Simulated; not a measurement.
**A spherical jellium cluster from 26 to 28 electrons**

Which level does each new electron take in a jellium sphere with rs = 2.66 bohr, and at which counts is the cluster hardest to charge further? Each count tries a few candidate levels and keeps the lowest. The background charge grows with the count, so each cluster is neutral; its cation and anion are computed too.

Method: non-relativistic spin-polarised Kohn-Sham, LDA (Slater exchange, Perdew-Wang correlation), spherically averaged shells; computed with a radial solver, version 2.

## Step 1: What is given

* well: a jellium sphere with rs = 2.66 bohr
* functional: LDA (Slater exchange, Perdew-Wang correlation)
* levels: named by radial order: 1s, 1p, 1d, 2s, 1f and so on
* units: hartree and bohr; summary energies in eV
* configuration carried in: 1s2 1p6 1d10 2s2 1f(up 5, down 0) (N = 25, energy -1.195303)

## Step 2: 26 electrons

Next run: add 1f up. The run's settings:

```ini
kind = jellium
xc = PW
rs = 2.66  # bohr
electrons = 26
background = 26  # e
configuration = 1s2 1p6 1d10 2s2 1f(up 6, down 0)
```

Run with:

```sh
$ python run_model.py task.json out
```

task.json names the series; the program runs every candidate in turn, and a move starts from the lowest state found so far. In the records, mag is the spin moment and err the last SCF error.

Results of the run (chosen fields of its result record, rounded):

```text
status: converged
energy_total [hartree]: -1.24821139
energy_kinetic [hartree]: 3.520432
energy_external [hartree]: -100.3316
energy_hartree [hartree]: 49.00189
energy_xc [hartree]: -4.909483
energy_background [hartree]: 51.47052
orbitals [level, occupation, hartree, mean radius in bohr]:
  - ["1s up", 1, -0.328646, 4.73659]
  - ["1p up", 3, -0.270972, 5.70936]
  - ["1d up", 5, -0.200772, 6.42434]
  - ["2s up", 1, -0.173481, 5.50691]
  - ["1f up", 6, -0.121258, 7.09901]
  - ["1s down", 1, -0.31761, 4.52686]
  - ["1p down", 3, -0.254581, 5.60015]
  - ["1d down", 5, -0.181694, 6.3937]
  - ["2s down", 1, -0.162326, 5.62469]
r2_mean [bohr^2]: 42.02165
mag [bohr magneton]: 6
err: 1.2e-09
spill_out [electrons]: 4.568337
```

Next run: add 1f down. Changed: configuration = 1s2 1p6 1d10 2s2 1f(up 5, down 1).

Result:

```text
status: converged
energy_total [hartree]: -1.2318426
energy_kinetic [hartree]: 3.516088
energy_external [hartree]: -100.3126
energy_hartree [hartree]: 48.9843
energy_xc [hartree]: -4.890153
energy_background [hartree]: 51.47052
orbitals [level, occupation, hartree, mean radius in bohr]:
  - ["1s up", 1, -0.327696, 4.70294]
  - ["1p up", 3, -0.269202, 5.692]
  - ["1d up", 5, -0.19858, 6.41823]
  - ["2s up", 1, -0.172592, 5.52165]
  - ["1f up", 5, -0.11893, 7.10371]
  - ["1s down", 1, -0.32034, 4.56423]
  - ["1p down", 3, -0.25831, 5.62048]
  - ["1d down", 5, -0.18593, 6.39885]
  - ["2s down", 1, -0.165224, 5.60047]
  - ["1f down", 1, -0.105881, 7.13876]
r2_mean [bohr^2]: 42.0643
mag [bohr magneton]: 4
err: 1e-09
spill_out [electrons]: 4.582298
```

Next run: add 2p up. Changed: configuration = 1s2 1p6 1d10 2s2 1f(up 5, down 0) 2p(up 1, down 0).

Result:

```text
status: converged
energy_total [hartree]: -1.21614484
energy_kinetic [hartree]: 3.496353
energy_external [hartree]: -100.1673
energy_hartree [hartree]: 48.85716
energy_xc [hartree]: -4.872873
energy_background [hartree]: 51.47052
orbitals [level, occupation, hartree, mean radius in bohr]:
  - ["1s up", 1, -0.332571, 4.79194]
  - ["1p up", 3, -0.2762, 5.7248]
  - ["1d up", 5, -0.20637, 6.42657]
  - ["2s up", 1, -0.175984, 5.52207]
  - ["1f up", 5, -0.126902, 7.09369]
  - ["2p up", 1, -0.0940641, 7.0218]
  - ["1s down", 1, -0.318635, 4.68387]
  - ["1p down", 3, -0.259648, 5.66796]
  - ["1d down", 5, -0.188432, 6.40874]
  - ["2s down", 1, -0.162284, 5.58304]
r2_mean [bohr^2]: 42.43623
mag [bohr magneton]: 6
err: 1.2e-09
spill_out [electrons]: 4.773478
```

Next run: move 1f up to 1f down: the same state as a run above.

The cation, at the same background. Changed: electrons = 25, configuration = 1s2 1p6 1d10 2s2 1f(up 5, down 0).

Result:

```text
status: converged
energy_total [hartree]: -1.07327473
energy_kinetic [hartree]: 3.433618
energy_external [hartree]: -97.36774
energy_hartree [hartree]: 46.13242
energy_xc [hartree]: -4.742089
energy_background [hartree]: 51.47052
orbitals [level, occupation, hartree, mean radius in bohr]:
  - ["1s up", 1, -0.439871, 4.73181]
  - ["1p up", 3, -0.382076, 5.66734]
  - ["1d up", 5, -0.310822, 6.34663]
  - ["2s up", 1, -0.28064, 5.36545]
  - ["1f up", 5, -0.229286, 6.96305]
  - ["1s down", 1, -0.42993, 4.55534]
  - ["1p down", 3, -0.367627, 5.57744]
  - ["1d down", 5, -0.294098, 6.31947]
  - ["2s down", 1, -0.271068, 5.46249]
r2_mean [bohr^2]: 40.41946
mag [bohr magneton]: 5
err: 1.6e-09
spill_out [electrons]: 3.868771
```

The anion, at the same background. Changed: electrons = 27, configuration = 1s2 1p6 1d10 2s2 1f(up 7, down 0).

Result:

```text
status: converged
energy_total [hartree]: -1.31733232
energy_kinetic [hartree]: 3.58912
energy_external [hartree]: -103.1587
energy_hartree [hartree]: 51.8471
energy_xc [hartree]: -5.065352
energy_background [hartree]: 51.47052
orbitals [level, occupation, hartree, mean radius in bohr]:
  - ["1s up", 1, -0.222451, 4.73389]
  - ["1p up", 3, -0.164724, 5.7446]
  - ["1d up", 5, -0.0954042, 6.50163]
  - ["2s up", 1, -0.0709344, 5.67212]
  - ["1f up", 7, -0.0178936, 7.26395]
  - ["1s down", 1, -0.210621, 4.49358]
  - ["1p down", 3, -0.146733, 5.61569]
  - ["1d down", 5, -0.0743247, 6.46898]
  - ["2s down", 1, -0.0583178, 5.8116]
r2_mean [bohr^2]: 43.85121
mag [bohr magneton]: 7
err: 7.4e-11
spill_out [electrons]: 5.355379
```

| candidate | configuration | above the lowest (eV) |
| --- | --- | --- |
| add 1f up | 1s2 1p6 1d10 2s2 1f(up 6, down 0) | lowest |
| add 1f down | 1s2 1p6 1d10 2s2 1f(up 5, down 1) | 0.445 |
| add 2p up | 1s2 1p6 1d10 2s2 1f(up 5, down 0) 2p(up 1, down 0) | 0.873 |
| move 1f up to 1f down | 1s2 1p6 1d10 2s2 1f(up 5, down 1) | 0.445 |

Lowest: 1s2 1p6 1d10 2s2 1f(up 6, down 0).

## Step 3: Electron number 27

Next run: add 1f up. The run's settings:

```ini
kind = jellium
xc = PW
rs = 2.66  # bohr
electrons = 27
background = 27  # e
configuration = 1s2 1p6 1d10 2s2 1f(up 7, down 0)
```

Results of the run (chosen fields of its result record, rounded):

```text
status: converged
energy_total [hartree]: -1.30711903
energy_kinetic [hartree]: 3.671534
energy_external [hartree]: -106.9323
energy_hartree [hartree]: 52.26234
energy_xc [hartree]: -5.12068
energy_background [hartree]: 54.81203
orbitals [level, occupation, hartree, mean radius in bohr]:
  - ["1s up", 1, -0.330756, 4.76735]
  - ["1p up", 3, -0.273833, 5.75505]
  - ["1d up", 5, -0.204744, 6.47081]
  - ["2s up", 1, -0.178364, 5.51536]
  - ["1f up", 7, -0.126348, 7.13457]
  - ["1s down", 1, -0.318294, 4.52239]
  - ["1p down", 3, -0.255196, 5.62846]
  - ["1d down", 5, -0.183057, 6.43624]
  - ["2s down", 1, -0.165674, 5.65595]
r2_mean [bohr^2]: 42.91454
mag [bohr magneton]: 7
err: 1.5e-09
spill_out [electrons]: 4.651908
```

Next run: add 1f down. Changed: configuration = 1s2 1p6 1d10 2s2 1f(up 6, down 1).

Result:

```text
status: converged
energy_total [hartree]: -1.28799432
energy_kinetic [hartree]: 3.666659
energy_external [hartree]: -106.9109
energy_hartree [hartree]: 52.24241
energy_xc [hartree]: -5.098223
energy_background [hartree]: 54.81203
orbitals [level, occupation, hartree, mean radius in bohr]:
  - ["1s up", 1, -0.329953, 4.7338]
  - ["1p up", 3, -0.272231, 5.73791]
  - ["1d up", 5, -0.202734, 6.46469]
  - ["2s up", 1, -0.177624, 5.52991]
  - ["1f up", 6, -0.124202, 7.13847]
  - ["1s down", 1, -0.321052, 4.56025]
  - ["1p down", 3, -0.258963, 5.64916]
  - ["1d down", 5, -0.18733, 6.44129]
  - ["2s down", 1, -0.168646, 5.63061]
  - ["1f down", 1, -0.108324, 7.18046]
r2_mean [bohr^2]: 42.96005
mag [bohr magneton]: 5
err: 1.3e-09
spill_out [electrons]: 4.667773
```

Next run: add 2p up. Changed: configuration = 1s2 1p6 1d10 2s2 1f(up 6, down 0) 2p(up 1, down 0).

Result:

```text
status: converged
energy_total [hartree]: -1.27456791
energy_kinetic [hartree]: 3.649968
energy_external [hartree]: -106.7769
energy_hartree [hartree]: 52.1247
energy_xc [hartree]: -5.084376
energy_background [hartree]: 54.81203
orbitals [level, occupation, hartree, mean radius in bohr]:
  - ["1s up", 1, -0.334171, 4.82662]
  - ["1p up", 3, -0.278613, 5.77236]
  - ["1d up", 5, -0.209929, 6.47409]
  - ["2s up", 1, -0.180379, 5.52825]
  - ["1f up", 6, -0.131604, 7.12984]
  - ["2p up", 1, -0.0982323, 6.96574]
  - ["1s down", 1, -0.318539, 4.68769]
  - ["1p down", 3, -0.259669, 5.70132]
  - ["1d down", 5, -0.189292, 6.4541]
  - ["2s down", 1, -0.165136, 5.60973]
r2_mean [bohr^2]: 43.28292
mag [bohr magneton]: 7
err: 1.4e-09
spill_out [electrons]: 4.850774
```

Next run: move 1f up to 1f down: the same state as a run above.

The cation, at the same background. Changed: electrons = 26, configuration = 1s2 1p6 1d10 2s2 1f(up 6, down 0).

Result:

```text
status: converged
energy_total [hartree]: -1.12739961
energy_kinetic [hartree]: 3.58799
energy_external [hartree]: -103.8818
energy_hartree [hartree]: 49.30556
energy_xc [hartree]: -4.951224
energy_background [hartree]: 54.81203
orbitals [level, occupation, hartree, mean radius in bohr]:
  - ["1s up", 1, -0.441112, 4.76364]
  - ["1p up", 3, -0.384095, 5.71465]
  - ["1d up", 5, -0.314018, 6.39614]
  - ["2s up", 1, -0.284906, 5.38125]
  - ["1f up", 6, -0.233729, 7.00602]
  - ["1s down", 1, -0.429604, 4.55173]
  - ["1p down", 3, -0.367247, 5.60748]
  - ["1d down", 5, -0.294517, 6.36456]
  - ["2s down", 1, -0.273726, 5.50042]
r2_mean [bohr^2]: 41.35749
mag [bohr magneton]: 6
err: 8.1e-10
spill_out [electrons]: 3.957943
```

The anion, at the same background. Changed: electrons = 28, configuration = 1s2 1p6 1d10 2s2 1f(up 7, down 1).

Result:

```text
status: converged
energy_total [hartree]: -1.36049813
energy_kinetic [hartree]: 3.731959
energy_external [hartree]: -109.8195
energy_hartree [hartree]: 55.16847
energy_xc [hartree]: -5.253468
energy_background [hartree]: 54.81203
orbitals [level, occupation, hartree, mean radius in bohr]:
  - ["1s up", 1, -0.224788, 4.73125]
  - ["1p up", 3, -0.167023, 5.77149]
  - ["1d up", 5, -0.0983542, 6.53806]
  - ["2s up", 1, -0.0757662, 5.68241]
  - ["1f up", 7, -0.0216842, 7.2925]
  - ["1s down", 1, -0.214911, 4.52637]
  - ["1p down", 3, -0.151968, 5.66385]
  - ["1d down", 5, -0.0807732, 6.51286]
  - ["2s down", 1, -0.0652963, 5.80545]
  - ["1f down", 1, -0.00369984, 7.3729]
r2_mean [bohr^2]: 44.7503
mag [bohr magneton]: 6
err: 7.6e-11
spill_out [electrons]: 5.450715
```

| candidate | configuration | above the lowest (eV) |
| --- | --- | --- |
| add 1f up | 1s2 1p6 1d10 2s2 1f(up 7, down 0) | lowest |
| add 1f down | 1s2 1p6 1d10 2s2 1f(up 6, down 1) | 0.520 |
| add 2p up | 1s2 1p6 1d10 2s2 1f(up 6, down 0) 2p(up 1, down 0) | 0.886 |
| move 1f up to 1f down | 1s2 1p6 1d10 2s2 1f(up 6, down 1) | 0.520 |

Kept: 1s2 1p6 1d10 2s2 1f(up 7, down 0).

From the same record, its empty bound levels (hartree) and its density (bohr, e/bohr³):

```text
empty: [["2p up", -0.094583], ["1g up", -0.042701], ["2d up", -0.026311], ["1f down", -0.10396], ["2p down", -0.08279], ["1g down", -0.022088], ["2d down", -0.017285]]
r: [0.262, 0.9205, 1.579, 2.237, 2.896, 3.554, 4.213, 4.871, 5.53, 6.188, 6.847, 7.505, 8.163, 8.822, 9.48, 10.14, 10.8, 11.46, 12.11, 12.77]
n: [0.01636, 0.01541, 0.01381, 0.01225, 0.0114, 0.01154, 0.01246, 0.01346, 0.01367, 0.01249, 0.009947, 0.006788, 0.003992, 0.002105, 0.001039, 0.0004902, 0.0002249, 0.0001013, 4.566e-05, 2.019e-05]
```

## Step 4: 28 electrons

Next run: add 1f down. The run's settings:

```ini
kind = jellium
xc = PW
rs = 2.66  # bohr
electrons = 28
background = 28  # e
configuration = 1s2 1p6 1d10 2s2 1f(up 7, down 1)
```

Results of the run (chosen fields of its result record, rounded):

```text
status: converged
energy_total [hartree]: -1.34989504
energy_kinetic [hartree]: 3.813606
energy_external [hartree]: -113.6815
energy_hartree [hartree]: 55.58923
energy_xc [hartree]: -5.308295
energy_background [hartree]: 58.23709
orbitals [level, occupation, hartree, mean radius in bohr]:
  - ["1s up", 1, -0.331928, 4.76245]
  - ["1p up", 3, -0.274912, 5.78282]
  - ["1d up", 5, -0.206491, 6.51122]
  - ["2s up", 1, -0.182321, 5.54197]
  - ["1f up", 7, -0.12906, 7.17534]
  - ["1s down", 1, -0.321601, 4.55385]
  - ["1p down", 3, -0.259397, 5.67674]
  - ["1d down", 5, -0.188476, 6.48389]
  - ["2s down", 1, -0.171798, 5.66521]
  - ["1f down", 1, -0.110497, 7.22374]
r2_mean [bohr^2]: 43.83972
mag [bohr magneton]: 6
err: 1.7e-09
spill_out [electrons]: 4.749584
```

Next run: add 2p up. Changed: configuration = 1s2 1p6 1d10 2s2 1f(up 7, down 0) 2p(up 1, down 0).

Result:

```text
status: converged
energy_total [hartree]: -1.33879291
energy_kinetic [hartree]: 3.799647
energy_external [hartree]: -113.558
energy_hartree [hartree]: 55.48008
energy_xc [hartree]: -5.297655
energy_background [hartree]: 58.23709
orbitals [level, occupation, hartree, mean radius in bohr]:
  - ["1s up", 1, -0.335562, 4.85898]
  - ["1p up", 3, -0.280747, 5.81882]
  - ["1d up", 5, -0.213157, 6.52159]
  - ["2s up", 1, -0.184518, 5.53814]
  - ["1f up", 7, -0.135954, 7.16794]
  - ["2p up", 1, -0.102248, 6.91906]
  - ["1s down", 1, -0.318359, 4.68879]
  - ["1p down", 3, -0.259546, 5.73346]
  - ["1d down", 5, -0.189965, 6.49939]
  - ["2s down", 1, -0.167808, 5.64057]
r2_mean [bohr^2]: 44.12113
mag [bohr magneton]: 8
err: 1.7e-09
spill_out [electrons]: 4.92434
```

Next run: add 2p down. Changed: configuration = 1s2 1p6 1d10 2s2 1f(up 7, down 0) 2p(up 0, down 1).

Result:

```text
status: converged
energy_total [hartree]: -1.3274938
energy_kinetic [hartree]: 3.79931
energy_external [hartree]: -113.5422
energy_hartree [hartree]: 55.46459
energy_xc [hartree]: -5.286273
energy_background [hartree]: 58.23709
orbitals [level, occupation, hartree, mean radius in bohr]:
  - ["1s up", 1, -0.332448, 4.925]
  - ["1p up", 3, -0.279105, 5.84652]
  - ["1d up", 5, -0.21215, 6.52544]
  - ["2s up", 1, -0.180505, 5.5038]
  - ["1f up", 7, -0.135027, 7.15899]
  - ["1s down", 1, -0.323544, 4.616]
  - ["1p down", 3, -0.262904, 5.69782]
  - ["1d down", 5, -0.192485, 6.49367]
  - ["2s down", 1, -0.173076, 5.68791]
  - ["2p down", 1, -0.0917792, 7.07045]
r2_mean [bohr^2]: 44.164
mag [bohr magneton]: 6
err: 1.2e-09
spill_out [electrons]: 4.923984
```

Next run: move 1f down to 2p up: the same state as a run above.

Next run: move 1f down to 2p down: the same state as a run above.

Next run: move 1f up to 1f down. Changed: configuration = 1s2 1p6 1d10 2s2 1f(up 6, down 2).

Result:

```text
status: converged
energy_total [hartree]: -1.33447032
energy_kinetic [hartree]: 3.809828
energy_external [hartree]: -113.6648
energy_hartree [hartree]: 55.57374
energy_xc [hartree]: -5.290284
energy_background [hartree]: 58.23709
orbitals [level, occupation, hartree, mean radius in bohr]:
  - ["1s up", 1, -0.330943, 4.72897]
  - ["1p up", 3, -0.273131, 5.76599]
  - ["1d up", 5, -0.204318, 6.50574]
  - ["2s up", 1, -0.181384, 5.55812]
  - ["1f up", 6, -0.126769, 7.17995]
  - ["1s down", 1, -0.324058, 4.59081]
  - ["1p down", 3, -0.262817, 5.69634]
  - ["1d down", 5, -0.192363, 6.48833]
  - ["2s down", 1, -0.174422, 5.6404]
  - ["1f down", 2, -0.114466, 7.21251]
r2_mean [bohr^2]: 43.87295
mag [bohr magneton]: 4
err: 1.4e-09
spill_out [electrons]: 4.762048
```

The cation, at the same background. Changed: electrons = 27, configuration = 1s2 1p6 1d10 2s2 1f(up 7, down 0).

Result:

```text
status: converged
energy_total [hartree]: -1.18753257
energy_kinetic [hartree]: 3.738472
energy_external [hartree]: -110.5691
energy_hartree [hartree]: 52.56841
energy_xc [hartree]: -5.16236
energy_background [hartree]: 58.23709
orbitals [level, occupation, hartree, mean radius in bohr]:
  - ["1s up", 1, -0.442098, 4.7933]
  - ["1p up", 3, -0.385794, 5.76089]
  - ["1d up", 5, -0.31684, 6.44543]
  - ["2s up", 1, -0.288847, 5.39985]
  - ["1f up", 7, -0.237766, 7.04999]
  - ["1s down", 1, -0.429157, 4.5457]
  - ["1p down", 3, -0.366687, 5.63629]
  - ["1d down", 5, -0.294716, 6.40949]
  - ["2s down", 1, -0.276127, 5.54184]
r2_mean [bohr^2]: 42.27645
mag [bohr magneton]: 7
err: 1e-09
spill_out [electrons]: 4.043369
```

The anion, at the same background. Changed: electrons = 29, configuration = 1s2 1p6 1d10 2s2 1f(up 7, down 2).

Result:

```text
status: converged
energy_total [hartree]: -1.40994623
energy_kinetic [hartree]: 3.872076
energy_external [hartree]: -116.6555
energy_hartree [hartree]: 58.58133
energy_xc [hartree]: -5.444926
energy_background [hartree]: 58.23709
orbitals [level, occupation, hartree, mean radius in bohr]:
  - ["1s up", 1, -0.22671, 4.72646]
  - ["1p up", 3, -0.168862, 5.79811]
  - ["1d up", 5, -0.100831, 6.57585]
  - ["2s up", 1, -0.0801643, 5.70009]
  - ["1f up", 7, -0.025024, 7.32504]
  - ["1s down", 1, -0.218712, 4.55641]
  - ["1p down", 3, -0.156621, 5.71022]
  - ["1d down", 5, -0.0865694, 6.5566]
  - ["2s down", 1, -0.071692, 5.80489]
  - ["1f down", 2, -0.0104562, 7.38768]
r2_mean [bohr^2]: 45.62058
mag [bohr magneton]: 5
err: 8.9e-11
spill_out [electrons]: 5.540775
```

| candidate | configuration | above the lowest (eV) |
| --- | --- | --- |
| add 1f down | 1s2 1p6 1d10 2s2 1f(up 7, down 1) | lowest |
| add 2p up | 1s2 1p6 1d10 2s2 1f(up 7, down 0) 2p(up 1, down 0) | 0.302 |
| add 2p down | 1s2 1p6 1d10 2s2 1f(up 7, down 0) 2p(up 0, down 1) | 0.610 |
| move 1f down to 2p up | 1s2 1p6 1d10 2s2 1f(up 7, down 0) 2p(up 1, down 0) | 0.302 |
| move 1f down to 2p down | 1s2 1p6 1d10 2s2 1f(up 7, down 0) 2p(up 0, down 1) | 0.610 |
| move 1f up to 1f down | 1s2 1p6 1d10 2s2 1f(up 6, down 2) | 0.420 |

Lowest: 1s2 1p6 1d10 2s2 1f(up 7, down 1).

## Step 5: The series side by side

| N | configuration | unpaired | E/N (eV) | ionisation (eV) | affinity (eV) | second difference (eV) | spill-out (e) |
| --- | --- | --- | --- | --- | --- | --- | --- |
| 26 | 1s2 1p6 1d10 2s2 1f(up 6, down 0) | 6 | -1.306 | 4.76 | 1.88 | -0.163 | 4.57 |
| 27 | 1s2 1p6 1d10 2s2 1f(up 7, down 0) | 7 | -1.317 | 4.89 | 1.45 | 0.439 | 4.65 |
| 28 | 1s2 1p6 1d10 2s2 1f(up 7, down 1) | 6 | -1.312 | 4.42 | 1.63 | - | 4.75 |

The second difference is E(N+1) + E(N-1) - 2E(N) of neutral clusters.

Density of N = 28:

r (bohr), 1000 × density and a bar:
```
     0.26      16.32 ##############################
     1.26      14.57 ###########################
     2.26      12.11 ######################
     3.26      11.21 #####################
     4.26      12.41 #######################
     5.26      13.78 #########################
     6.25      12.63 #######################
     7.25       8.49 ################
     8.25       4.02 #######
     9.25       1.49 ###
    10.25       0.48 #
    11.25       0.15 
    12.24       0.04 
    13.24       0.01
```

## Step 6: Outcome

| quantity | value |
| --- | --- |
| closed shells at N | none in this range |
| largest second difference | 0.439 eV at N = 27 (of N = 26 to 27) |
| most unpaired electrons | 7 at N = 27 |
| ionisation energies | 4.42 to 4.89 eV |
| configuration at N = 28 | 1s2 1p6 1d10 2s2 1f(up 7, down 1) |

In words: No closed-shell configuration falls in this range; the second difference peaks at N = 27, where a shell is half full. The largest moment in range is 7, first at N = 27: exchange favours parallel spins in open shells. The ions keep the filling of the neutral cluster, less or plus one electron, without a search of their own. Spherical averaging forbids deformation, and the greedy search can miss a lower configuration.
